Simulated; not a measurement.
# C2H6Si2: molecular dynamics, part 2 of 2

The plan is to follow the molecule's vibrations and see whether its bonds hold. The start is relaxed first. Runs: 100 steps of 1 fs at constant energy, with velocities drawn for 1000 K; 100 steps of 0.5 fs under a Nosé-Hoover thermostat at 1000 K; 100 steps of 0.5 fs under a Langevin thermostat at 2000 K. SMILES of the start: C[SiH]=C=[SiH2].

UKS B3LYP/6-31G.

## (9) The log goes on: dynamics from the last frame of an earlier run

Output, continued (excerpt; [...] marks lines left out):

```text
md step    50: t =    25.00 fs  T =   874.0 K  F+E_penalty+E_count = -17921.54216244 eV  E_kin = 0.903743 eV  conserved = -17920.64549199 eV  (34 SCF iters)
[...]
md step    62: t =    31.00 fs  T =   584.5 K  F+E_penalty+E_count = -17921.23487259 eV  E_kin = 0.604379 eV  conserved = -17920.64216310 eV  (34 SCF iters)
[...]
md step    74: t =    37.00 fs  T =   530.3 K  F+E_penalty+E_count = -17921.17082617 eV  E_kin = 0.548399 eV  conserved = -17920.64065404 eV  (35 SCF iters)
[...]
md step    86: t =    43.00 fs  T =   597.7 K  F+E_penalty+E_count = -17921.23240597 eV  E_kin = 0.618046 eV  conserved = -17920.64127993 eV  (35 SCF iters)
[...]
md step    98: t =    49.00 fs  T =   831.9 K  F+E_penalty+E_count = -17921.46414770 eV  E_kin = 0.860293 eV  conserved = -17920.64258578 eV  (33 SCF iters)
[...]
Atom 0 at    -1.652617    -0.686827     1.315771 Å, force     3.284086     1.356506     0.585224 eV/Å
Atom 1 at    -0.159486    -0.807524     0.057621 Å, force    -1.696641     0.198153     0.413606 eV/Å
Atom 2 at     0.486811     0.439744    -0.922388 Å, force     1.097149     0.506657     0.057747 eV/Å
Atom 3 at     2.019686     1.136518    -1.354461 Å, force    -0.657068     0.063509     0.239902 eV/Å
Atom 4 at    -1.222073    -0.914715     2.267482 Å, force     0.545141    -1.092705     0.985748 eV/Å
Atom 5 at    -2.074814     0.233309     1.610567 Å, force    -0.503813     1.869085    -0.776318 eV/Å
Atom 6 at    -2.407168    -1.333617     1.117913 Å, force    -2.298124    -2.357187    -0.934351 eV/Å
Atom 7 at    -0.039352    -2.197416    -0.387778 Å, force    -0.041252    -0.783966    -0.196160 eV/Å
Atom 8 at     3.297403     0.804578    -0.638661 Å, force     0.010080     0.208877     0.014156 eV/Å
Atom 9 at     2.023663     2.372721    -2.171900 Å, force     0.260442     0.031071    -0.389553 eV/Å
Dipole moment:     0.047011    -0.171523     0.320123 e Å
```

It took 3.7 min on 1 thread of Intel Xeon 6975P-C (Granite Rapids), shared host; peak memory 0.19 GiB.

## (10) What the atoms did

The trajectory, every 8 steps (energies from step 0):

```tsv
time (fs)	T (K)	potential energy change (meV/atom)	conserved energy change (meV/atom)
0.0	1000	0.0	0.00
4.0	875	13.0	0.09
8.0	865	13.8	-0.21
12.0	648	36.3	-0.07
16.0	566	45.1	0.10
20.0	764	24.7	-0.10
24.0	922	8.2	-0.42
28.0	595	42.6	-0.19
32.0	569	45.8	-0.04
36.0	665	36.0	-0.35
40.0	730	29.8	-0.28
44.0	558	48.6	0.08
48.0	853	18.7	-0.18
50.0	819	22.7	-0.16
```

time (fs), T (K) and a bar:
```
      0.0       1000 #####################
      2.0       1186 ##############################
      4.5        815 #############
      6.5        919 ##################
      8.5        817 #############
     11.0        612 ####
     13.0        708 ########
     15.0        544 #
     17.5        832 ##############
     19.5        814 #############
     21.5        686 #######
     24.0        922 ##################
     26.0        694 #######
     28.5        605 ###
     30.5        598 ###
     32.5        577 ##
     35.0        726 #########
     37.0        530 
     39.0        637 #####
     41.5        728 #########
     43.5        566 ##
     45.5        689 #######
     48.0        853 ###############
     50.0        819 #############
```

## (11) Snapshots as a file

Extended XYZ, with forces in eV/Å:

```xyz
10
time_fs=6.0 T=894 dE=0.1065
C    -1.645   -0.534    1.206    2.727   -1.201    1.353
Si   -0.138   -0.928    0.038   -1.368    2.000    0.619
C     0.663    0.432   -0.639   -2.266   -2.114    0.999
Si    1.922    1.170   -1.375    1.867    0.793   -0.260
H    -1.492   -0.979    2.201   -0.176   -0.713   -0.211
H    -1.524    0.469    1.476    0.099    2.143   -0.182
H    -2.616   -0.702    0.892   -1.959   -0.612   -1.030
H     0.076   -2.227   -0.519    0.129   -1.317   -0.354
H     3.138    1.233   -0.582    0.973    0.322    0.208
H     1.929    1.859   -2.627   -0.025    0.699   -1.142
10
time_fs=12.5 T=683 dE=0.3267
C    -1.638   -0.534    1.223   -0.282    0.437   -1.010
Si   -0.106   -0.904    0.049   -1.890   -1.970   -0.236
C     0.573    0.443   -0.659    0.062    0.666   -0.836
Si    1.917    1.154   -1.367    1.965    0.644   -0.217
H    -1.361   -1.092    2.130   -0.891    0.491    0.233
H    -1.578    0.608    1.313   -0.105   -1.638    0.331
H    -2.685   -0.792    0.790    1.881    0.104    0.802
H     0.124   -2.294   -0.736   -0.370    1.056    0.956
H     3.162    0.904   -0.472   -0.253    0.594   -0.796
H     2.062    1.979   -2.668   -0.117   -0.384    0.774
10
time_fs=19.0 T=857 dE=0.1475
C    -1.606   -0.550    1.224    0.862    1.472   -0.323
Si   -0.100   -0.901    0.059   -1.784    0.492    1.440
C     0.481    0.470   -0.703    1.804    1.594   -1.426
Si    1.938    1.146   -1.360   -0.217   -0.345    0.402
H    -1.512   -1.057    2.174    0.117    0.377    0.671
H    -1.671    0.621    1.251    0.052   -2.327    0.366
H    -2.487   -0.960    0.776   -0.887   -0.099   -0.554
H     0.054   -2.115   -0.669   -0.020   -1.581   -0.479
H     3.177    0.796   -0.598    0.231    0.327   -0.092
H     2.152    2.027   -2.544   -0.159    0.089   -0.006
10
time_fs=25.0 T=874 dE=0.1330
C    -1.566   -0.579    1.219   -1.487   -2.888    0.979
Si   -0.115   -0.898    0.081    0.310    0.380   -0.870
C     0.443    0.534   -0.780    0.526   -0.969    0.274
Si    1.956    1.135   -1.350   -0.057   -0.006   -0.087
H    -1.642   -0.875    2.298    0.670   -0.607   -0.869
H    -1.731    0.438    1.316   -0.395    2.477   -0.541
H    -2.431   -1.089    0.694    0.501    0.705    0.625
H    -0.049   -2.272   -0.644   -0.152    0.594    0.525
H     3.271    0.807   -0.760    0.306   -0.070    0.361
H     2.181    2.111   -2.425   -0.222    0.385   -0.398
10
time_fs=31.0 T=584 dE=0.4403
C    -1.555   -0.636    1.239   -2.363    3.322   -0.293
Si   -0.128   -0.888    0.095    0.939    0.825   -1.702
C     0.421    0.575   -0.853   -0.195   -2.192    1.259
Si    1.975    1.125   -1.341    1.531    1.263   -1.089
H    -1.577   -0.873    2.290    0.320   -0.606    0.319
H    -1.852    0.548    1.218    0.883   -2.671   -0.045
H    -2.396   -1.115    0.695    0.034   -0.038    0.608
H    -0.185   -2.336   -0.509    0.149    0.841    0.267
H     3.426    0.811   -0.818   -1.048    0.103   -0.066
H     2.138    2.281   -2.406   -0.250   -0.848    0.742
10
time_fs=37.5 T=501 dE=0.5362
C    -1.595   -0.645    1.266    1.470   -4.079    0.378
Si   -0.131   -0.863    0.090   -0.070    1.544   -0.535
C     0.398    0.553   -0.894    1.163   -1.313    0.850
Si    2.010    1.127   -1.344   -2.155   -0.397    0.072
H    -1.401   -1.045    2.269   -0.152    0.664   -0.018
H    -1.812    0.309    1.127   -1.240    4.827    0.600
H    -2.413   -1.200    0.847   -0.580   -0.673   -0.269
H    -0.280   -2.238   -0.316    0.380   -1.247   -0.804
H     3.328    0.827   -0.859    1.019   -0.353    0.685
H     2.011    2.263   -2.212    0.165    1.025   -0.958
10
time_fs=44.0 T=558 dE=0.4860
C    -1.629   -0.675    1.286   -0.851    0.952    0.719
Si   -0.137   -0.823    0.075   -1.499   -2.210   -0.339
C     0.413    0.490   -0.908    2.138    0.488   -0.156
Si    2.023    1.129   -1.349   -1.010    0.553   -0.125
H    -1.241   -1.030    2.290   -0.644    0.570   -0.722
H    -1.929    0.489    1.337    0.295   -2.833    0.081
H    -2.511   -1.404    1.005    1.611    1.698    0.310
H    -0.220   -2.390   -0.354    0.381    1.336    0.120
H     3.407    0.767   -0.719   -0.847    0.371   -0.296
H     1.947    2.426   -2.220    0.427   -0.925    0.409
10
time_fs=50.0 T=819 dE=0.2267
C    -1.653   -0.687    1.316    3.284    1.357    0.585
Si   -0.160   -0.807    0.058   -1.697    0.198    0.414
C     0.487    0.440   -0.922    1.097    0.507    0.058
Si    2.020    1.137   -1.355   -0.657    0.064    0.240
H    -1.222   -0.915    2.268    0.545   -1.093    0.986
H    -2.075    0.233    1.611   -0.504    1.869   -0.776
H    -2.407   -1.334    1.118   -2.298   -2.357   -0.934
H    -0.039   -2.197   -0.388   -0.041   -0.784   -0.196
H     3.297    0.805   -0.639    0.010    0.209    0.014
H     2.024    2.373   -2.172    0.260    0.031   -0.390
```

Reading of run 2. Against a set 1000 K the second half averages 671 K with a spread of 102 K; 36 meV/atom has gone into potential energy, and a thermostat that acts over some 100 fs has not made it up in 50 fs. The conserved energy strays from its start by at most 0.52 meV/atom, 0.7 % of the mean kinetic energy, so a step of 0.5 fs is short enough over this time. No bond forms or breaks.

## (12) Run 3

100 steps of 0.5 fs under a Langevin thermostat at 2000 K, from the relaxed start.

Input file input.yaml:

```yaml
crystal:
  periodic: [false, false, false]
  atoms:
    - { symbol: C, position_ang: [-1.629038, -0.491152, 1.257278] }
    - { symbol: Si, position_ang: [-0.22733, -0.943035, 0.042942] }
    - { symbol: C, position_ang: [0.860189, 0.165927, -0.667183] }
    - { symbol: Si, position_ang: [1.945661, 1.267034, -1.387421] }
    - { symbol: H, position_ang: [-1.623443, -1.171768, 2.1158] }
    - { symbol: H, position_ang: [-1.498392, 0.534485, 1.612842] }
    - { symbol: H, position_ang: [-2.604886, -0.570823, 0.764252] }
    - { symbol: H, position_ang: [-0.150175, -2.405742, -0.278086] }
    - { symbol: H, position_ang: [3.25817, 1.650059, -0.777404] }
    - { symbol: H, position_ang: [1.669224, 1.965014, -2.68301] }
magnetization:
  spin_polarized: true
basis:
  gaussian: { orbitals: "6-31G" }
hamiltonian:
  xc: b3lyp
md:
  timestep: 0.5
  n_steps: 100
  ensemble: nvt_langevin
  temperature: 2000.0
  initial_velocities: maxwell_boltzmann
  seed: 293864
  friction: 0.01
```

Launch:

```bash
$ dft run input.yaml --threads 1 --pin off --max-ram 2048MiB --backend cpu --events-out ev --progress --plain --runs-dir out
```

The program printed (excerpt; [...] marks lines left out):

```text
Warning: RAYON_NUM_THREADS=1 ignored (pool sized by the plan → 1); use --threads N
[...]
[... 1 set-up line as earlier in the session ...]
[...]
768 factors; integrals over basis functions are off by at most 1.6e-4 eV
[...]
mean field -17922.28467513 eV, -658.6318136501 hartree, gradient 1.0e-5 eV, S^2 0.000000; 1 other end points of the search recorded, 0 dependent functions left out
[...]
reference -17922.28493970 eV, -658.6318233728 hartree; 23, 23 occupied and 33, 33 virtual orbitals, 768 factors
md step     0: t =     0.00 fs  T =  1800.0 K  F+E_penalty+E_count = -17922.28467513 eV  E_kin = 2.326680 eV  (36 SCF iters)
[...]
md step    12: t =     6.00 fs  T =  1235.8 K  F+E_penalty+E_count = -17921.54305974 eV  E_kin = 1.597366 eV  (32 SCF iters)
[...]
md step    24: t =    12.00 fs  T =   868.0 K  F+E_penalty+E_count = -17921.15191438 eV  E_kin = 1.121956 eV  (34 SCF iters)
[...]
md step    36: t =    18.00 fs  T =  1134.2 K  F+E_penalty+E_count = -17920.88483516 eV  E_kin = 1.466043 eV  (49 SCF iters)
[...]
md step    48: t =    24.00 fs  T =  1166.9 K  F+E_penalty+E_count = -17920.54525518 eV  E_kin = 1.508383 eV  (38 SCF iters)
md step    49: t =    24.50 fs  T =  1119.6 K  F+E_penalty+E_count = -17920.45861058 eV  E_kin = 1.447201 eV  (36 SCF iters)
```

## (13) The log goes on: dynamics from the start

Output, continued (excerpt; [...] marks lines left out):

```text
md step    50: t =    25.00 fs  T =  1211.9 K  F+E_penalty+E_count = -17920.38966219 eV  E_kin = 1.566456 eV  (36 SCF iters)
[...]
md step    62: t =    31.00 fs  T =  1184.0 K  F+E_penalty+E_count = -17920.74695076 eV  E_kin = 1.530452 eV  (48 SCF iters)
[...]
md step    74: t =    37.00 fs  T =  1305.1 K  F+E_penalty+E_count = -17920.68868337 eV  E_kin = 1.686918 eV  (46 SCF iters)
[...]
md step    86: t =    43.00 fs  T =   887.6 K  F+E_penalty+E_count = -17920.15801736 eV  E_kin = 1.147290 eV  (52 SCF iters)
[...]
md step    98: t =    49.00 fs  T =  1347.8 K  F+E_penalty+E_count = -17920.55611143 eV  E_kin = 1.742161 eV  (59 SCF iters)
[...]
md step    99: t =    49.50 fs  T =  1285.8 K  F+E_penalty+E_count = -17920.60412669 eV  E_kin = 1.662002 eV  (62 SCF iters)
[...]
Atom 0 at    -1.687806    -0.614656     0.710602 Å, force     1.502498     0.146300     3.026199 eV/Å
Atom 1 at    -0.147927    -1.274488    -0.298555 Å, force    -0.453043     1.964128     0.991378 eV/Å
Atom 2 at     0.826655     0.177274    -0.452983 Å, force     1.213312     1.046907    -1.706503 eV/Å
Atom 3 at     1.986161     1.181281    -1.363723 Å, force    -0.540967    -3.694888     2.129119 eV/Å
Atom 4 at    -2.376315    -1.409447     0.571003 Å, force    -1.609682    -0.258637    -0.166495 eV/Å
Atom 5 at    -1.415290    -0.651686     1.844302 Å, force    -0.473253     0.121174    -1.711376 eV/Å
Atom 6 at    -2.012167     0.442784     0.522691 Å, force     0.206720    -1.290942    -0.401627 eV/Å
Atom 7 at    -0.660383    -1.693527    -1.591280 Å, force    -0.189208    -0.639424    -1.047706 eV/Å
Atom 8 at     3.312909     0.575309    -1.413070 Å, force     0.908272     0.124472     0.000750 eV/Å
Atom 9 at     1.825443     2.387688    -1.994505 Å, force    -0.564649     2.480910    -1.113740 eV/Å
Dipole moment:     0.036363     0.111577    -0.140895 e Å
```

It took 4.5 min on 1 thread of Intel Xeon 6975P-C (Granite Rapids), shared host; peak memory 0.19 GiB.

## (14) What the atoms did

One step in 6; energies are changes from step 0:

```tsv
time (fs)	T (K)	potential energy change (meV/atom)
0.0	1800	0.0
3.0	1386	60.7
6.0	1236	74.2
9.0	995	108.1
12.0	868	113.3
15.0	1127	112.6
18.0	1134	140.0
21.0	1576	113.3
24.0	1167	173.9
27.0	1164	186.9
30.0	1087	174.4
33.0	1322	156.0
36.0	1199	174.6
39.0	1336	153.8
42.0	786	223.3
45.0	1081	204.8
48.0	1210	181.7
50.0	1350	163.7
```

time (fs), T (K) and a bar:
```
      0.0       1800 ##############################
      2.0       1542 ######################
      4.5       1305 ##############
      6.5       1146 #########
      8.5        969 ####
     11.0        986 ####
     13.0        974 ####
     15.0       1127 #########
     17.5       1195 ###########
     19.5       1083 #######
     21.5       1552 ######################
     24.0       1167 ##########
     26.0       1238 ############
     28.5       1184 ##########
     30.5       1121 ########
     32.5       1379 #################
     35.0       1102 ########
     37.0       1305 ##############
     39.0       1336 ###############
     41.5        856 
     43.5        955 ###
     45.5       1046 ######
     48.0       1210 ###########
     50.0       1350 ################
```

## (15) Frames from the trajectory

Extended XYZ, with forces in eV/Å:

```xyz
10
time_fs=6.0 T=1236 dE=0.7416
C    -1.694   -0.464    1.239    2.100    0.742    0.011
Si   -0.162   -1.000   -0.016   -0.761    2.853    0.602
C     0.868    0.297   -0.607   -2.812   -3.596    1.566
Si    1.932    1.261   -1.392    1.182    1.612   -0.997
H    -1.584   -1.233    1.993   -1.080   -0.644    0.224
H    -1.383    0.458    1.832   -0.395   -0.690   -1.230
H    -2.672   -0.322    0.733    0.622   -0.410    0.477
H    -0.179   -2.389   -0.482    0.042   -0.531   -0.254
H     3.235    1.447   -0.742    0.628    0.490   -0.141
H     1.322    2.204   -2.375    0.476    0.175   -0.258
10
time_fs=12.5 T=870 dE=1.1492
C    -1.702   -0.448    1.193   -2.002   -2.565   -2.224
Si   -0.123   -1.040   -0.064   -2.014    0.431    0.890
C     0.801    0.343   -0.545   -0.598   -1.940    0.193
Si    1.935    1.248   -1.418    0.313    1.466   -0.080
H    -2.005   -1.317    1.851    0.306    0.882   -0.602
H    -1.371    0.346    1.769    1.045    1.673    1.327
H    -2.700   -0.053    0.660    2.331   -1.100    0.606
H    -0.175   -2.513   -0.681    0.060    1.312    0.395
H     3.346    1.444   -0.816   -0.551    0.271   -0.524
H     1.112    2.374   -2.127    1.109   -0.431    0.021
10
time_fs=19.0 T=1003 dE=1.4225
C    -1.695   -0.497    1.113    3.299   -0.727    2.076
Si   -0.098   -1.077   -0.107   -3.233    0.505    2.843
C     0.713    0.332   -0.482    3.164    1.938   -1.878
Si    1.948    1.242   -1.441   -1.358   -1.372    1.740
H    -2.370   -1.183    1.639    0.958   -0.622    0.410
H    -1.210    0.283    1.817   -0.839   -1.412   -0.864
H    -2.377   -0.007    0.546   -1.819    2.067   -2.570
H    -0.178   -2.289   -0.832   -0.063   -1.448   -0.939
H     3.352    1.590   -1.113    0.399   -0.190    0.261
H     1.283    2.404   -1.930   -0.507    1.261   -1.079
10
time_fs=25.0 T=1212 dE=1.8950
C    -1.638   -0.526    1.038    0.385    1.791   -2.926
Si   -0.116   -1.124   -0.132   -1.009   -1.028   -0.634
C     0.734    0.371   -0.455    1.016   -0.571   -0.829
Si    1.935    1.203   -1.435   -0.491    2.800   -0.192
H    -2.404   -1.078    1.592    0.235   -0.273   -0.637
H    -1.044    0.088    1.711   -0.229    0.341    0.375
H    -2.032    0.234    0.151    0.127   -1.860    2.746
H    -0.213   -2.386   -1.255    0.049    1.529    1.441
H     3.385    1.680   -1.238   -0.184   -0.863    0.334
H     1.444    2.690   -2.042    0.102   -1.865    0.322
10
time_fs=31.0 T=1184 dE=1.5377
C    -1.599   -0.515    0.910    2.743   -1.683    2.249
Si   -0.156   -1.187   -0.160    1.328    1.847   -1.192
C     0.781    0.396   -0.436   -1.516   -3.408    0.457
Si    1.931    1.179   -1.408    2.079    0.689    0.029
H    -2.368   -1.105    1.347   -0.572   -0.486    0.154
H    -0.964    0.008    1.661   -0.733   -0.395    0.171
H    -1.854    0.224    0.278   -2.088    2.642   -2.087
H    -0.256   -2.117   -1.417   -0.147    0.392    0.845
H     3.449    1.426   -1.248   -0.419   -0.590    0.171
H     1.530    2.443   -1.964   -0.674    0.991   -0.795
10
time_fs=37.5 T=1335 dE=1.5335
C    -1.565   -0.557    0.803   -2.613    2.850    1.483
Si   -0.176   -1.227   -0.193    2.136    3.173    0.250
C     0.806    0.333   -0.399   -0.452   -2.173   -0.529
Si    1.957    1.168   -1.392   -0.645    0.509    0.026
H    -2.381   -1.254    1.021    0.156   -0.082    0.433
H    -1.100   -0.115    1.766   -0.910   -0.871   -1.260
H    -2.146    0.401    0.315    1.645   -2.346    0.794
H    -0.394   -1.864   -1.449   -0.431   -0.922   -1.281
H     3.402    0.946   -1.281    0.663    0.228   -0.020
H     1.421    2.448   -2.034    0.452   -0.366    0.104
10
time_fs=44.0 T=962 dE=2.0508
C    -1.597   -0.566    0.734   -3.207   -1.600    0.862
Si   -0.174   -1.255   -0.229    0.298    0.867   -2.938
C     0.807    0.236   -0.385    1.278    0.388   -1.752
Si    1.974    1.179   -1.375   -0.629   -0.468    0.483
H    -2.359   -1.404    0.785    0.385    0.841    0.225
H    -1.242   -0.436    1.722    0.472    0.045    1.526
H    -2.183    0.354    0.558    0.735   -0.274   -0.979
H    -0.606   -1.853   -1.806    0.494    0.570    1.987
H     3.434    0.594   -1.355   -0.752    1.008   -0.172
H     1.428    2.537   -2.080    0.926   -1.376    0.760
10
time_fs=50.0 T=1350 dE=1.6366
C    -1.688   -0.615    0.711    1.502    0.146    3.026
Si   -0.148   -1.274   -0.299   -0.453    1.964    0.991
C     0.827    0.177   -0.453    1.213    1.047   -1.706
Si    1.986    1.181   -1.364   -0.541   -3.695    2.129
H    -2.376   -1.409    0.571   -1.610   -0.259   -0.167
H    -1.415   -0.652    1.844   -0.473    0.121   -1.711
H    -2.012    0.443    0.523    0.207   -1.291   -0.402
H    -0.660   -1.694   -1.591   -0.189   -0.639   -1.048
H     3.313    0.575   -1.413    0.908    0.124    0.001
H     1.825    2.388   -1.994   -0.565    2.481   -1.114
```

Reading of run 3. Against a set 2000 K the second half averages 1163 K with a spread of 145 K; 180 meV/atom has gone into potential energy, and a thermostat that acts over some 100 fs has not made it up in 50 fs. The bonding pattern survives the run.

## (16) Outcome

The summary covers parts 1 to 2.

```
                                     quantity                                     value
                      relaxation of the start                  16 moves, 0.173 eV lower
                                run 1: length                         100 steps of 1 fs
      run 1: temperature, first and last step                            1000 and 425 K
              run 1: temperature, second half             mean 493 K, from 206 to 824 K
         run 1: potential energy, second half   +54 meV/atom from this run's first step
    run 1: largest change of the total energy                             2.64 meV/atom
                run 1: bonds formed or broken                                         0
                                run 2: length                       100 steps of 0.5 fs
      run 2: temperature, first and last step                            1000 and 819 K
              run 2: temperature, second half             mean 671 K, from 501 to 874 K
         run 2: potential energy, second half   +36 meV/atom from this run's first step
run 2: largest change of the conserved energy                             0.52 meV/atom
                run 2: bonds formed or broken                                         0
                                run 3: length                       100 steps of 0.5 fs
      run 3: temperature, first and last step                           1800 and 1350 K
              run 3: temperature, second half           mean 1163 K, from 786 to 1390 K
         run 3: potential energy, second half  +180 meV/atom from this run's first step
                run 3: bonds formed or broken                                         0
```

**Reading.** Mean temperatures of the second halves: 493 K, 671 K, 1163 K. No bond formed or broke in any run. Averages from a run of 50 fs with 10 atoms are rough. The nuclei move classically, without zero-point motion, which matters most for hydrogen. In so small a basis the energies are only a sketch.
